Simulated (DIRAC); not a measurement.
**SnH+ at BHandH/dyall-v2z (sfX2C, basis special H:cc-pVTZ, uncontracted yes)**

Aim: the energy change on altering one bond length of SnH+ at BHandH/dyall-v2z (sfX2C, basis special H:cc-pVTZ, uncontracted yes), from 2 runs. 

The calculation is run with DIRAC 26.1 (patched).

22 further runs of the same task are left out: 1 that didn't finish, 21 set aside as unsound or not needed.

## (1) The system as given

SnH+: 2 atoms, total charge +1, spin state singlet. Geometry: optimised at HF/X2C-1eSO.

Bond lengths: Sn1–H2 1.748 Å.

## (2) The energy at BHandH/dyall-v2z (sfX2C, basis special H:cc-pVTZ, uncontracted yes)

File HSn.mol:

```
INTGRL
HSn
dyall-v2z
C   2  1           A
       50.    1
Sn        0.00000000      0.00000000      0.00000000
LARGE BASIS dyall.v2z
        1.    1
H         0.00000000      0.00000000      1.74838886
LARGE BASIS cc-pVTZ
FINISH
```

File run.inp:

```
! HSn
**DIRAC
.TITLE
 BHandH on HSn
.WAVE FUNCTION
.PROPERTIES
**HAMILTONIAN
.X2C
.SPINFREE
.DFTAUTO
BHANDH
**INTEGRALS
*READIN
.UNCONTRACT
**WAVE FUNCTION
.SCF
**PROPERTIES
.DIPOLE
*END OF INPUT
```

On the command line:

```bash
$ pam --inp=run.inp --mol=HSn.mol --noarch --mw=163 --aw=368
```

Standard output:

```text
[...]
   for large components
[...]
 Ordinary (field-free non-relativistic) Hamiltonian integrals not calculated.
[...]
Full group is:  C(oo,v)
Represented as: C2v
[...]
* Using the automatic differentiation xc functional:
[...]
   Total charge of atoms =  51
[...]
 * Number of fermion irreps: 1
[...]
It.    1    -3739.757229654      0.00D+00  0.00D+00  0.00D+00               0.02765700s   Atom. scrpot
[...]
It.   11    -6172.623423077     -4.55D-12 -5.88D-08  3.57D-08   DIIS   9    0.33500000s   LL
[...]
* Convergence after   11 iterations.
[...]
                                   TOTAL ENERGY
                                   ------------
   Charge of molecule : 1
   Electronic energy                        :    -6187.7567044266734
   Other contributions to the total energy
   Nuclear repulsion energy                 :       15.1332813497794
[...]
   Total energy                             :    -6172.6234230768941
[...]
  * Closed shell, f = 1.0000
   -1070.957143236  ( 2)       -163.653988701  ( 2)       -146.952446820  ( 2)        -32.547051346  ( 2)        -27.002424847  ( 2)
     -18.436302425  ( 2)        -18.429412418  ( 2)         -5.693413803  ( 2)         -3.958690188  ( 2)         -1.437772247  ( 2)
      -1.421727195  ( 2)         -0.770005102  ( 2)         -0.540518657  ( 2)
  * Virtual eigenvalues, f = 0.0000
[...]
  * Closed shell, f = 1.0000
    -146.954569212  ( 2)        -27.009099345  ( 2)        -18.431092471  ( 2)         -3.973654255  ( 2)         -1.423139698  ( 2)
  * Virtual eigenvalues, f = 0.0000
      -0.315988301  ( 2)          0.073412596  ( 2)          0.088773944  ( 2)          0.581115882  ( 2)          1.539984289  ( 2)
       2.782951786  ( 2)          3.114458856  ( 2)          3.587206529  ( 2)          6.428679477  ( 2)         16.317066492  ( 2)
[...]
  * Closed shell, f = 1.0000
    -146.954569212  ( 2)        -27.009099345  ( 2)        -18.431092471  ( 2)         -3.973654255  ( 2)         -1.423139698  ( 2)
  * Virtual eigenvalues, f = 0.0000
      -0.315988301  ( 2)          0.073412596  ( 2)          0.088773944  ( 2)          0.581115882  ( 2)          1.539984289  ( 2)
       2.782951786  ( 2)          3.114458856  ( 2)          3.587206529  ( 2)          6.428679477  ( 2)         16.317066492  ( 2)
[...]
  * Closed shell, f = 1.0000
     -18.436302425  ( 2)         -1.437772247  ( 2)
  * Virtual eigenvalues, f = 0.0000
       0.095792184  ( 2)          1.534598291  ( 2)          3.058714312  ( 2)          6.380462371  ( 2)         20.563921158  ( 2)
      58.976536654  ( 2)        159.061607974  ( 2)        425.276601805  ( 2)       1191.539411721  ( 2)       3832.470368285  ( 2)
[...]
* HOMO - LUMO gap:
    E(LUMO) :    -0.31598830 au (symmetry B2 )
  - E(HOMO) :    -0.54051866 au (symmetry A1 )
  ------------------------------------------
    gap     :     0.22453036 au
[...]
* Dipole moment:
          Electronic               Nuclear                  Total
          contribution             contribution             contribution
----------------------------------------------------------------------------
x         0.00000000 Debye         0.00000000 Debye         0.00000000 Debye
y         0.00000000 Debye         0.00000000 Debye         0.00000000 Debye
z        -4.62558517 Debye         4.82791970 Debye         0.20233452 Debye
----------------------------------------------------------------------------
[...]
```

It took 4.5 s on 1 thread of Arm Neoverse V1, shared host.

## (3) The distorted shape at the same level

File HSn.mol:

```
DIRAC
HSn
dyall-v2z
C   2  1           A
       50.    1
Sn        0.00000000      0.00000000     -0.78350000
LARGE BASIS dyall.v2z
        1.    1
H         0.00000000      0.00000000      1.56700000
LARGE BASIS cc-pVTZ
FINISH
```

File calc.inp:

```
**DIRAC
.TITLE
 HSn
.WAVE FUNCTION
.PROPERTIES
**HAMILTONIAN
.X2C
.SPINFREE
.DFTAUTO
BHANDH
**INTEGRALS
*READIN
.UNCONTRACT
**WAVE FUNCTION
.SCF
**PROPERTIES
.DIPOLE
*END OF INPUT
```

On the command line:

```bash
$ pam --inp=calc.inp --mol=HSn.mol --noarch --mw=163 --aw=368
```

Standard output:

```text
[...]
   for large components
[...]
 Ordinary (field-free non-relativistic) Hamiltonian integrals not calculated.
[...]
Full group is:  C(oo,v)
Represented as: C2v
[...]
* Using the automatic differentiation xc functional:
[...]
   Total charge of atoms =  51
[...]
 * Number of fermion irreps: 1
[...]
It.    1    -3741.553927374      0.00D+00  0.00D+00  0.00D+00               0.02717701s   Atom. scrpot
[...]
It.   12    -6172.579378319     -1.46D-11 -1.54D-07  3.54D-08   DIIS   9    0.31600000s   LL
[...]
* Convergence after   12 iterations.
[...]
                                   TOTAL ENERGY
                                   ------------
   Charge of molecule : 1
   Electronic energy                        :    -6183.8360728635462
   Other contributions to the total energy
   Nuclear repulsion energy                 :       11.2566945446501
[...]
   Total energy                             :    -6172.5793783188965
[...]
  * Closed shell, f = 1.0000
   -1070.972025545  ( 2)       -163.667941440  ( 2)       -146.966802165  ( 2)        -32.560491176  ( 2)        -27.016790145  ( 2)
     -18.448922723  ( 2)        -18.443674499  ( 2)         -5.705707754  ( 2)         -3.971811889  ( 2)         -1.448233894  ( 2)
      -1.431150033  ( 2)         -0.739261470  ( 2)         -0.499833656  ( 2)
  * Virtual eigenvalues, f = 0.0000
[...]
  * Closed shell, f = 1.0000
    -146.968401944  ( 2)        -27.021933505  ( 2)        -18.444971595  ( 2)         -3.985074030  ( 2)         -1.435216528  ( 2)
  * Virtual eigenvalues, f = 0.0000
      -0.318940356  ( 2)          0.069432278  ( 2)          0.090239294  ( 2)          0.552672302  ( 2)          1.561374601  ( 2)
       2.773773768  ( 2)          3.138276752  ( 2)          3.566020655  ( 2)          6.397729676  ( 2)         16.300894659  ( 2)
[...]
  * Closed shell, f = 1.0000
    -146.968401944  ( 2)        -27.021933505  ( 2)        -18.444971595  ( 2)         -3.985074030  ( 2)         -1.435216528  ( 2)
  * Virtual eigenvalues, f = 0.0000
      -0.318940356  ( 2)          0.069432278  ( 2)          0.090239294  ( 2)          0.552672302  ( 2)          1.561374601  ( 2)
       2.773773768  ( 2)          3.138276752  ( 2)          3.566020655  ( 2)          6.397729676  ( 2)         16.300894659  ( 2)
[...]
  * Closed shell, f = 1.0000
     -18.448922723  ( 2)         -1.448233894  ( 2)
  * Virtual eigenvalues, f = 0.0000
       0.092193990  ( 2)          1.526974605  ( 2)          3.119317606  ( 2)          6.370795900  ( 2)         20.552785045  ( 2)
      58.964454550  ( 2)        159.048840288  ( 2)        425.263252807  ( 2)       1191.525406143  ( 2)       3832.455715834  ( 2)
[...]
* HOMO - LUMO gap:
    E(LUMO) :    -0.31894036 au (symmetry B1 )
  - E(HOMO) :    -0.49983366 au (symmetry A1 )
  ------------------------------------------
    gap     :     0.18089330 au
[...]
* Dipole moment:
          Electronic               Nuclear                  Total
          contribution             contribution             contribution
----------------------------------------------------------------------------
x         0.00000000 Debye         0.00000000 Debye         0.00000000 Debye
y         0.00000000 Debye         0.00000000 Debye         0.00000000 Debye
z        -7.12845677 Debye         6.49056140 Debye        -0.63789537 Debye
----------------------------------------------------------------------------
[...]
```

Wall time 4.5 s (1 thread of Arm Neoverse V1, shared host).

## (4) Results

Level: BHandH/dyall-v2z (sfX2C, basis special H:cc-pVTZ, uncontracted yes).

| quantity | value |
| --- | --- |
| first shape: total energy | -6172.62342 Eh |
| first shape: HOMO energy | -14.71 eV |
| first shape: LUMO energy | -8.60 eV |
| first shape: HOMO–LUMO gap | 6.11 eV |
| distorted shape: total energy | -6172.57938 Eh |
| distorted shape: HOMO energy | -13.60 eV |
| distorted shape: LUMO energy | -8.68 eV |
| distorted shape: HOMO–LUMO gap | 4.92 eV |
| energy change with the Sn1–H2 bond stretched from 1.748 to 2.350 Å | 1.199 eV |

What this shows: With the Sn1–H2 bond stretched from 1.748 to 2.350 Å the energy rises by 1.20 eV (116 kJ/mol). The first shape isn't relaxed at this level, so the change isn't measured from a minimum.
